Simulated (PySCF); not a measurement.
# isobutaneboronic acid (C4H11BO2): runs on many settings

Which settings matter for isobutaneboronic acid (C4H11BO2) (`CC(C)CB(O)O`)?

The runs use PySCF 2.14.0, with density-fitted response routines of our own; the level of theory stands in each step. All values are computed, except where a source is named. Atoms count from 0, in the outputs and in this text.

### 1 Starting geometry

18 atoms, charge 0, multiplicity 1; geometry from: GFN2-xTB.

Bonds of the start (Å): C0–C1 1.53, C1–C2 1.53, C1–C3 1.54, C3–B4 1.60, B4–O5 1.36, B4–O6 1.35, C0–H7 1.09, C0–H8 1.09, C0–H9 1.09, C1–H10 1.09, C2–H11 1.09, C2–H12 1.09, C2–H13 1.09, C3–H14 1.09, C3–H15 1.09, O5–H16 0.96, O6–H17 0.96.

### 2 J couplings: PBE0/6-31++G**

The job: settings as JSON, then the geometry in Å.

```
{"job": {"kind": "j", "xc": "PBE0", "basis": "6-31++G**", "scf": {"level_shift": 0.3}}, "charge": 0, "multiplicity": 1}
C     -0.793450     1.406731    -0.130425
C     -0.707128    -0.091756    -0.409221
C     -2.047077    -0.762712    -0.116062
C      0.417305    -0.723599     0.424139
B      1.877583    -0.184191     0.042856
O      2.811310     0.177296     0.969605
O      2.227279    -0.096897    -1.256359
H     -1.026200     1.585105     0.918028
H      0.154359     1.887499    -0.360209
H     -1.571026     1.865700    -0.736954
H     -0.463139    -0.234727    -1.465903
H     -2.007184    -1.823118    -0.353761
H     -2.839045    -0.309670    -0.708509
H     -2.304407    -0.656109     0.936135
H      0.198496    -0.564410     1.484101
H      0.394777    -1.804125     0.262013
H      2.548222     0.115517     1.885730
H      3.120567     0.219786    -1.396861
```

Method: PBE0/6-31++G** indirect spin-spin coupling, non-relativistic, gas phase.

Run with:

```console
OMP_NUM_THREADS=1 python probes_run.py task.json out
```

The driver reads the jobs from task.json and runs them one after another.

What it wrote:

```text
final grid: 137552 points
cycle   1  E = -333.9600005839  dE =  7.097e-01  |g| = 8.048e-01  |ddm| = 4.004e+00
cycle   2  E = -334.0317273782  dE = -7.173e-02  |g| = 6.428e-01  |ddm| = 2.650e+00
cycle   3  E = -334.0991470546  dE = -6.742e-02  |g| = 1.219e-01  |ddm| = 4.169e-01
cycle   4  E = -334.1021327685  dE = -2.986e-03  |g| = 2.481e-02  |ddm| = 2.267e-01
cycle   5  E = -334.1023073358  dE = -1.746e-04  |g| = 5.101e-03  |ddm| = 7.538e-02
cycle   6  E = -334.1023197024  dE = -1.237e-05  |g| = 2.021e-03  |ddm| = 1.858e-02
cycle   7  E = -334.1023217320  dE = -2.030e-06  |g| = 7.044e-04  |ddm| = 7.753e-03
cycle   8  E = -334.1023221013  dE = -3.693e-07  |g| = 3.872e-04  |ddm| = 3.341e-03
cycle   9  E = -334.1023221948  dE = -9.343e-08  |g| = 1.574e-04  |ddm| = 1.694e-03
cycle  10  E = -334.1023222152  dE = -2.043e-08  |g| = 6.557e-05  |ddm| = 7.452e-04
cycle  11  E = -334.1023222198  dE = -4.613e-09  |g| = 2.978e-05  |ddm| = 3.331e-04
cycle  12  E = -334.1023222209  dE = -1.065e-09  |g| = 1.428e-05  |ddm| = 1.422e-04
cycle  13  E = -334.1023222211  dE = -2.595e-10  |g| = 7.272e-06  |ddm| = 6.466e-05
level shift removed, Fock matrix diagonalised once more
converged SCF energy = -334.1023222211

Indirect spin-spin couplings (Hz)
  i      j    bonds     total        FC       PSO       DSO        SD
  0 C    1 C    1     47.971    48.075    -0.325     0.221         -
  0 C    2 C    2     -0.665    -0.507    -0.163     0.005         -
  0 C    3 C    2     -0.247    -0.105    -0.168     0.026         -
  0 C    4 B    3      0.900     0.867    -0.019     0.070    -0.017
  0 C    7 H    1    138.910   137.211     0.952     0.747         -
  0 C    8 H    1    138.915   137.211     0.943     0.760         -
  0 C    9 H    1    139.131   137.464     0.961     0.706         -
  0 C   10 H    2     -3.418    -3.416     0.086    -0.088         -
  0 C   11 H    3      8.767     8.929     0.284    -0.446         -
  0 C   12 H    3      1.854     1.840    -0.010     0.024         -
  0 C   13 H    3      2.167     2.168    -0.006     0.006         -
  0 C   14 H    3      2.529     2.498    -0.044     0.076         -
  0 C   15 H    3      8.891     9.043     0.270    -0.422         -
  1 C    2 C    1     48.681    48.808    -0.342     0.214         -
  1 C    3 C    1     46.928    47.019    -0.342     0.251         -
  1 C    4 B    2     -1.699    -1.640    -0.110     0.097    -0.046
  1 C    5 O    3     -0.242    -0.280     0.017     0.022         -
  1 C    6 O    3     -0.435    -0.487     0.074    -0.022         -
  1 C    7 H    2     -4.050    -4.119     0.128    -0.060         -
  1 C    8 H    2     -3.221    -3.267     0.082    -0.037         -
  1 C    9 H    2     -3.248    -3.290     0.126    -0.084         -
  1 C   10 H    1    152.681   151.063     0.495     1.123         -
  1 C   11 H    2     -3.224    -3.248     0.113    -0.089         -
  1 C   12 H    2     -3.049    -3.094     0.137    -0.092         -
  1 C   13 H    2     -4.188    -4.251     0.138    -0.075         -
  1 C   14 H    2     -4.087    -4.234     0.120     0.028         -
  1 C   15 H    2     -5.020    -5.144     0.102     0.022         -
  1 C   17 H    4     -0.174    -0.038     0.268    -0.404         -
  2 C    3 C    2     -0.412    -0.213    -0.217     0.018         -
  2 C    4 B    3      6.155     6.104     0.067    -0.043     0.027
  2 C    7 H    3      2.369     2.369    -0.008     0.009         -
  2 C    8 H    3      8.941     9.100     0.277    -0.435         -
  2 C    9 H    3      1.687     1.678    -0.001     0.010         -
  2 C   10 H    2     -2.880    -2.845     0.081    -0.117         -
  2 C   11 H    1    139.253   137.588     0.983     0.682         -
  2 C   12 H    1    137.964   136.285     1.000     0.679         -
  2 C   13 H    1    139.757   138.087     0.961     0.710         -
  2 C   14 H    3      2.098     2.090    -0.036     0.045         -
  2 C   15 H    3      2.725     2.685    -0.055     0.094         -
  3 C    4 B    1     87.757    88.036    -0.995     0.358     0.358
  3 C    5 O    2     -0.092    -0.667     0.573     0.002         -
  3 C    6 O    2     -9.302    -9.527     0.234    -0.009         -
  3 C    7 H    3      2.488     2.449    -0.042     0.081         -
  3 C    8 H    3      1.683     1.651    -0.072     0.104         -
  3 C    9 H    3      9.428     9.575     0.256    -0.403         -
  3 C   10 H    2     -2.688    -2.758     0.060     0.010         -
  3 C   11 H    3      1.455     1.455    -0.060     0.059         -
  3 C   12 H    3      7.946     8.113     0.237    -0.404         -
  3 C   13 H    3      2.189     2.179    -0.057     0.067         -
  3 C   14 H    1    136.773   134.627     1.169     0.977         -
  3 C   15 H    1    136.155   134.054     1.155     0.946         -
  3 C   16 H    3      0.487     0.488    -0.120     0.119         -
  3 C   17 H    3      4.524     4.776     0.355    -0.607         -
  4 B    5 O    1    -19.828   -23.806     4.210    -0.152    -0.080
  4 B    6 O    1    -19.361   -23.206     4.136    -0.154    -0.137
  4 B    9 H    4     -0.256    -0.199     0.179    -0.229    -0.007
  4 B   10 H    3      1.828     1.834    -0.280     0.285    -0.011
  4 B   12 H    4      1.852     1.904     0.216    -0.273     0.005
  4 B   14 H    2     -4.870    -4.798    -0.271     0.143     0.057
  4 B   15 H    2     -4.636    -4.879    -0.113     0.210     0.146
  4 B   16 H    2      1.124     2.543    -0.470    -0.908    -0.041
  4 B   17 H    2     -3.021    -1.637    -0.414    -0.894    -0.076
  5 O   14 H    3     -0.103    -0.218     0.133    -0.019         -
  5 O   15 H    3     -0.609    -0.697    -0.039     0.128         -
  5 O   16 H    1    -99.541   -88.985   -10.164    -0.392         -
  5 O   17 H    3     -0.936    -1.361     0.478    -0.053         -
  6 O   13 H    5     -0.315    -0.352    -0.080     0.116         -
  6 O   14 H    3     -3.593    -3.727    -0.082     0.216         -
  6 O   15 H    3      0.201     0.180    -0.007     0.028         -
  6 O   16 H    3     -1.433    -1.870    -0.012     0.449         -
  6 O   17 H    1    -93.010   -82.421   -10.170    -0.419         -
  7 H    8 H    2    -14.909   -14.450     1.830    -2.289         -
  7 H    9 H    2    -15.192   -14.694     1.932    -2.431         -
  7 H   10 H    3     10.370    11.268     1.788    -2.686         -
  7 H   11 H    4     -0.681    -0.184     1.083    -1.580         -
  7 H   12 H    4     -0.371    -0.191     0.340    -0.520         -
  7 H   14 H    4      0.226    -0.263    -1.094     1.582         -
  7 H   15 H    4     -0.629    -0.198     0.997    -1.427         -
  7 H   17 H    6     -0.414    -0.013     0.862    -1.263         -
  8 H    9 H    2    -15.447   -14.943     1.907    -2.411         -
  8 H   10 H    3      2.904     2.903     0.050    -0.049         -
  8 H   11 H    4      2.504     3.023     1.245    -1.764         -
  8 H   12 H    4     -0.372     0.098     1.006    -1.476         -
  8 H   13 H    4     -0.684    -0.205     1.043    -1.522         -
  8 H   14 H    4     -0.279    -0.173     0.206    -0.312         -
  8 H   15 H    4     -0.323     0.161     1.082    -1.566         -
  9 H   10 H    3      2.995     3.050     0.173    -0.228         -
  9 H   11 H    4     -0.376     0.109     1.037    -1.521         -
  9 H   12 H    4      0.227    -0.163    -0.945     1.334         -
  9 H   13 H    4     -0.392    -0.190     0.387    -0.589         -
  9 H   14 H    4     -0.574    -0.116     1.014    -1.472         -
  9 H   15 H    4      2.358     2.862     1.245    -1.749         -
  9 H   16 H    6     -0.297    -0.005     0.654    -0.945         -
  9 H   17 H    6     -0.365    -0.003     0.800    -1.161         -
 10 H   11 H    3      3.091     3.133     0.165    -0.207         -
 10 H   12 H    3      2.681     2.760     0.225    -0.305         -
 10 H   13 H    3     10.524    11.436     1.806    -2.718         -
 10 H   14 H    3      9.498    10.335     1.729    -2.566         -
 10 H   15 H    3      2.409     2.387     0.121    -0.100         -
 10 H   16 H    5     -0.379     0.030     0.849    -1.258         -
 10 H   17 H    5     -0.514    -0.022     1.057    -1.549         -
 11 H   12 H    2    -15.469   -14.919     2.021    -2.571         -
 11 H   13 H    2    -15.211   -14.686     1.974    -2.498         -
 11 H   14 H    4     -0.359    -0.195     0.324    -0.488         -
 11 H   15 H    4      0.234    -0.249    -1.130     1.613         -
 11 H   16 H    6     -0.154     0.002     0.402    -0.557         -
 11 H   17 H    6     -0.366    -0.001     0.817    -1.182         -
 12 H   13 H    2    -15.299   -14.774     1.972    -2.497         -
 12 H   14 H    4     -0.691    -0.231     1.000    -1.459         -
 12 H   16 H    6     -0.222     0.010     0.575    -0.808         -
 12 H   17 H    6     -0.306     0.052     0.833    -1.191         -
 13 H   14 H    4      0.207    -0.238    -1.030     1.475         -
 13 H   15 H    4     -0.245    -0.165     0.150    -0.230         -
 13 H   17 H    6     -0.276     0.123     0.912    -1.311         -
 14 H   15 H    2    -16.739   -16.612     1.573    -1.700         -
 14 H   16 H    4      0.290    -0.300    -1.493     2.083         -
 14 H   17 H    4      1.163     1.906     1.423    -2.166         -
 15 H   16 H    4     -0.537    -0.321     0.421    -0.637         -
 15 H   17 H    4     -1.424    -0.727     1.416    -2.112         -
 16 H   17 H    4     -1.431    -0.263     1.985    -3.153         -
```

It took 42 s on 1 thread of Arm Neoverse V1, shared host; peak memory 0.9 GiB.

This basis has no tight s functions, so the Fermi-contact terms are rough.

A choice of the couplings up to four bonds, sorted by the number of bonds, with means over like pairs; isotopes 11B, 13C, 1H, 17O:

```csv
pair,bonds,J (Hz),Fermi contact (Hz),dihedral (°)
C1–H10,1,152.7,151.1,–
C0–H7,1,139.0,137.3,–
C3–H14,1,136.5,134.3,–
O5–H16,1,-96.3,-85.7,–
C3–B4,1,87.8,88.0,–
C0–C1,1,48.3,48.4,–
C1–C3,1,46.9,47.0,–
B4–O5,1,-19.6,-23.5,–
H14–H15,2,-16.7,-16.6,–
H7–H8,2,-15.3,-14.7,–
B4–H14,2,-4.8,-4.8,–
C3–O5,2,-4.7,-5.1,–
C1–H14,2,-4.6,-4.7,–
C1–H7,2,-3.5,-3.5,–
C0–H10,2,-3.1,-3.1,–
C3–H10,2,-2.7,-2.8,–
C1–B4,2,-1.7,-1.6,–
H10–H14,3,6.0,6.4,–
H7–H10,3,5.4,5.8,–
C0–H11,3,4.3,4.3,–
C3–H7,3,4.2,4.2,–
C0–H14,3,4.1,4.1,–
C0–B4,3,3.5,3.5,–
C3–H16,3,2.5,2.6,–
B4–H10,3,1.8,1.8,54
O5–H17,3,-1.2,-1.6,–
H16–H17,4,-1.4,-0.3,–
```

The spin-dipole term was solved for some atoms only; pairs without it lack that part.

The response was solved for the nuclei of B, C, H alone, so couplings that need other nuclei can be missing.

Quadrupole couplings from the field gradients of the same density:

```csv
atom,isotope,eQq/h (MHz),η
O5,17O,-7.678,0.16
O6,17O,-7.593,0.16
B4,11B,2.988,0.43
```

### 3 Indirect couplings: PBE0/6-31G*

The job, as its differences from that of step 2:

```diff
@@ -1,2 +1,2 @@
-{"job": {"kind": "j", "xc": "PBE0", "basis": "6-31++G**", "scf": {"level_shift": 0.3}}, "charge": 0, "multiplicity": 1}
+{"job": {"kind": "j", "xc": "PBE0", "basis": "6-31G*", "scf": {"level_shift": 0.3}}, "charge": 0, "multiplicity": 1}
 C     -0.793450     1.406731    -0.130425
```

With the program's defaults for keys left out, this is: PBE0/6-31G* indirect spin-spin coupling, non-relativistic, gas phase.

What it wrote:

```text
final grid: 137552 points
cycle   1  E = -333.9126905919  dE =  7.177e-01  |g| = 8.242e-01  |ddm| = 3.515e+00
cycle   2  E = -333.9896321347  dE = -7.694e-02  |g| = 6.403e-01  |ddm| = 9.434e-01
cycle   3  E = -334.0575299876  dE = -6.790e-02  |g| = 1.159e-01  |ddm| = 2.968e-01
cycle   4  E = -334.0602003993  dE = -2.670e-03  |g| = 2.460e-02  |ddm| = 8.837e-02
cycle   5  E = -334.0603609878  dE = -1.606e-04  |g| = 4.408e-03  |ddm| = 3.102e-02
cycle   6  E = -334.0603705191  dE = -9.531e-06  |g| = 1.648e-03  |ddm| = 1.024e-02
cycle   7  E = -334.0603719150  dE = -1.396e-06  |g| = 5.720e-04  |ddm| = 3.937e-03
cycle   8  E = -334.0603721389  dE = -2.239e-07  |g| = 2.885e-04  |ddm| = 1.616e-03
cycle   9  E = -334.0603721864  dE = -4.749e-08  |g| = 1.125e-04  |ddm| = 7.227e-04
cycle  10  E = -334.0603721952  dE = -8.854e-09  |g| = 4.244e-05  |ddm| = 3.133e-04
cycle  11  E = -334.0603721969  dE = -1.626e-09  |g| = 1.760e-05  |ddm| = 1.369e-04
cycle  12  E = -334.0603721972  dE = -3.100e-10  |g| = 7.283e-06  |ddm| = 5.975e-05
level shift removed, Fock matrix diagonalised once more
converged SCF energy = -334.0603721972

Indirect spin-spin couplings (Hz)
  i      j    bonds     total        FC       PSO       DSO        SD
  0 C    1 C    1     46.223    46.294    -0.291     0.220         -
  0 C    2 C    2     -0.861    -0.729    -0.135     0.004         -
  0 C    3 C    2     -0.291    -0.171    -0.145     0.025         -
  0 C    4 B    3      0.655     0.616    -0.014     0.070    -0.018
  0 C    7 H    1    137.814   136.105     0.919     0.791         -
  0 C    8 H    1    137.132   135.412     0.915     0.804         -
  0 C    9 H    1    138.278   136.594     0.933     0.751         -
  0 C   10 H    2     -3.235    -3.232     0.079    -0.082         -
  0 C   11 H    3      8.825     9.001     0.268    -0.444         -
  0 C   12 H    3      1.982     1.969    -0.013     0.026         -
  0 C   13 H    3      2.322     2.323    -0.009     0.008         -
  0 C   14 H    3      2.708     2.674    -0.044     0.078         -
  0 C   15 H    3      8.947     9.106     0.259    -0.419         -
  1 C    2 C    1     47.301    47.397    -0.309     0.213         -
  1 C    3 C    1     45.298    45.336    -0.289     0.250         -
  1 C    4 B    2     -1.970    -1.919    -0.104     0.097    -0.045
  1 C    5 O    3     -0.226    -0.265     0.017     0.022         -
  1 C    6 O    3     -0.444    -0.499     0.076    -0.022         -
  1 C    7 H    2     -3.904    -3.946     0.094    -0.052         -
  1 C    8 H    2     -3.347    -3.373     0.055    -0.028         -
  1 C    9 H    2     -3.341    -3.364     0.099    -0.076         -
  1 C   10 H    1    151.387   149.747     0.466     1.173         -
  1 C   11 H    2     -3.339    -3.345     0.088    -0.081         -
  1 C   12 H    2     -3.215    -3.240     0.110    -0.085         -
  1 C   13 H    2     -4.076    -4.111     0.103    -0.068         -
  1 C   14 H    2     -3.977    -4.110     0.099     0.034         -
  1 C   15 H    2     -5.100    -5.213     0.083     0.030         -
  1 C   17 H    4     -0.226    -0.077     0.249    -0.398         -
  2 C    3 C    2     -0.913    -0.740    -0.190     0.018         -
  2 C    4 B    3      6.454     6.404     0.066    -0.043     0.027
  2 C    7 H    3      2.511     2.511    -0.012     0.011         -
  2 C    8 H    3      9.061     9.233     0.260    -0.433         -
  2 C    9 H    3      1.813     1.804    -0.003     0.012         -
  2 C   10 H    2     -2.700    -2.665     0.075    -0.110         -
  2 C   11 H    1    138.329   136.646     0.956     0.727         -
  2 C   12 H    1    136.774   135.073     0.977     0.724         -
  2 C   13 H    1    138.636   136.955     0.928     0.754         -
  2 C   14 H    3      2.165     2.154    -0.035     0.046         -
  2 C   15 H    3      2.907     2.864    -0.052     0.095         -
  3 C    4 B    1     83.940    84.148    -0.940     0.358     0.375
  3 C    5 O    2     -0.085    -0.655     0.568     0.002         -
  3 C    6 O    2    -10.677   -10.892     0.225    -0.009         -
  3 C    7 H    3      2.552     2.515    -0.047     0.084         -
  3 C    8 H    3      1.737     1.702    -0.071     0.106         -
  3 C    9 H    3      9.540     9.703     0.237    -0.400         -
  3 C   10 H    2     -2.506    -2.577     0.055     0.016         -
  3 C   11 H    3      1.558     1.562    -0.067     0.062         -
  3 C   12 H    3      7.845     8.029     0.216    -0.401         -
  3 C   13 H    3      2.227     2.225    -0.069     0.070         -
  3 C   14 H    1    136.016   133.863     1.128     1.025         -
  3 C   15 H    1    134.324   132.209     1.121     0.994         -
  3 C   16 H    3      0.477     0.500    -0.145     0.123         -
  3 C   17 H    3      5.265     5.536     0.330    -0.601         -
  4 B    5 O    1    -17.612   -21.595     4.201    -0.153    -0.066
  4 B    6 O    1    -17.663   -21.491     4.111    -0.155    -0.128
  4 B    8 H    4      0.186    -0.093    -0.379     0.660    -0.002
  4 B    9 H    4     -0.296    -0.215     0.151    -0.225    -0.007
  4 B   10 H    3      2.088     2.095    -0.285     0.288    -0.011
  4 B   12 H    4      1.817     1.887     0.196    -0.271     0.004
  4 B   14 H    2     -4.357    -4.261    -0.307     0.154     0.057
  4 B   15 H    2     -4.677    -4.864    -0.166     0.222     0.132
  4 B   16 H    2      1.156     2.579    -0.508    -0.883    -0.032
  4 B   17 H    2     -4.592    -3.184    -0.472    -0.868    -0.068
  5 O   14 H    3     -0.044    -0.176     0.154    -0.021         -
  5 O   15 H    3     -0.532    -0.659     0.001     0.126         -
  5 O   16 H    1    -83.695   -72.523   -10.696    -0.476         -
  5 O   17 H    3     -0.657    -1.159     0.556    -0.055         -
  6 O   13 H    5     -0.261    -0.316    -0.061     0.116         -
  6 O   14 H    3     -3.567    -3.733    -0.048     0.214         -
  6 O   15 H    3      0.307     0.248     0.032     0.027         -
  6 O   16 H    3     -1.262    -1.784     0.076     0.445         -
  6 O   17 H    1    -78.133   -66.971   -10.661    -0.501         -
  7 H    8 H    2    -15.856   -14.855     1.188    -2.189         -
  7 H    9 H    2    -16.059   -15.016     1.288    -2.331         -
  7 H   10 H    3     10.680    11.779     1.550    -2.649         -
  7 H   11 H    4     -0.846    -0.209     0.924    -1.561         -
  7 H   12 H    4     -0.523    -0.211     0.188    -0.500         -
  7 H   14 H    4      0.224    -0.283    -1.080     1.586         -
  7 H   15 H    4     -0.765    -0.216     0.860    -1.409         -
  7 H   17 H    6     -0.505    -0.012     0.754    -1.247         -
  8 H    9 H    2    -16.187   -15.137     1.264    -2.314         -
  8 H   10 H    3      2.691     2.869    -0.162    -0.016         -
  8 H   11 H    4      2.384     3.031     1.100    -1.747         -
  8 H   12 H    4     -0.545     0.061     0.852    -1.458         -
  8 H   13 H    4     -0.845    -0.229     0.886    -1.503         -
  8 H   14 H    4     -0.416    -0.194     0.068    -0.290         -
  8 H   15 H    4     -0.473     0.125     0.950    -1.547         -
  9 H   10 H    3      2.798     3.039    -0.046    -0.194         -
  9 H   11 H    4     -0.556     0.067     0.880    -1.503         -
  9 H   12 H    4      0.231    -0.182    -0.924     1.338         -
  9 H   13 H    4     -0.547    -0.211     0.233    -0.569         -
  9 H   14 H    4     -0.741    -0.149     0.862    -1.454         -
  9 H   15 H    4      2.315     2.936     1.110    -1.732         -
  9 H   16 H    6     -0.384    -0.005     0.555    -0.934         -
  9 H   17 H    6     -0.454    -0.005     0.695    -1.144         -
 10 H   11 H    3      2.874     3.102    -0.055    -0.172         -
 10 H   12 H    3      2.425     2.692     0.003    -0.270         -
 10 H   13 H    3     10.810    11.923     1.567    -2.681         -
 10 H   14 H    3      9.899    10.912     1.517    -2.530         -
 10 H   15 H    3      2.182     2.338    -0.091    -0.065         -
 10 H   16 H    5     -0.457     0.033     0.754    -1.244         -
 10 H   17 H    5     -0.584    -0.039     0.981    -1.526         -
 11 H   12 H    2    -16.239   -15.138     1.370    -2.471         -
 11 H   13 H    2    -16.121   -15.053     1.330    -2.399         -
 11 H   14 H    4     -0.503    -0.214     0.181    -0.470         -
 11 H   15 H    4      0.253    -0.263    -1.097     1.613         -
 11 H   16 H    6     -0.200     0.002     0.350    -0.553         -
 11 H   17 H    6     -0.425     0.000     0.743    -1.169         -
 12 H   13 H    2    -16.158   -15.090     1.329    -2.397         -
 12 H   14 H    4     -0.846    -0.254     0.851    -1.442         -
 12 H   15 H    4     -0.158     0.429     0.841    -1.427         -
 12 H   16 H    6     -0.281     0.012     0.509    -0.802         -
 12 H   17 H    6     -0.375     0.051     0.752    -1.178         -
 13 H   14 H    4      0.212    -0.250    -1.014     1.475         -
 13 H   15 H    4     -0.389    -0.191     0.014    -0.212         -
 13 H   17 H    6     -0.344     0.126     0.829    -1.299         -
 14 H   15 H    2    -17.357   -16.761     1.006    -1.602         -
 14 H   16 H    4      0.299    -0.309    -1.474     2.082         -
 14 H   17 H    4      1.037     1.906     1.272    -2.141         -
 15 H   16 H    4     -0.677    -0.336     0.275    -0.616         -
 15 H   17 H    4     -1.618    -0.800     1.264    -2.083         -
 16 H   17 H    4     -1.632    -0.305     1.786    -3.113         -
```

Run time: 21 s. Hardware: 1 thread of Arm Neoverse V1, shared host.

The basis is not made for couplings: without tight functions at the nuclei these values are rough.

This run: J(C1,H10) 151.4 Hz, J(C0,H7) 137.8 Hz, J(C3,H14) 135.2 Hz (means over like pairs).

[end of part 1 of 2]
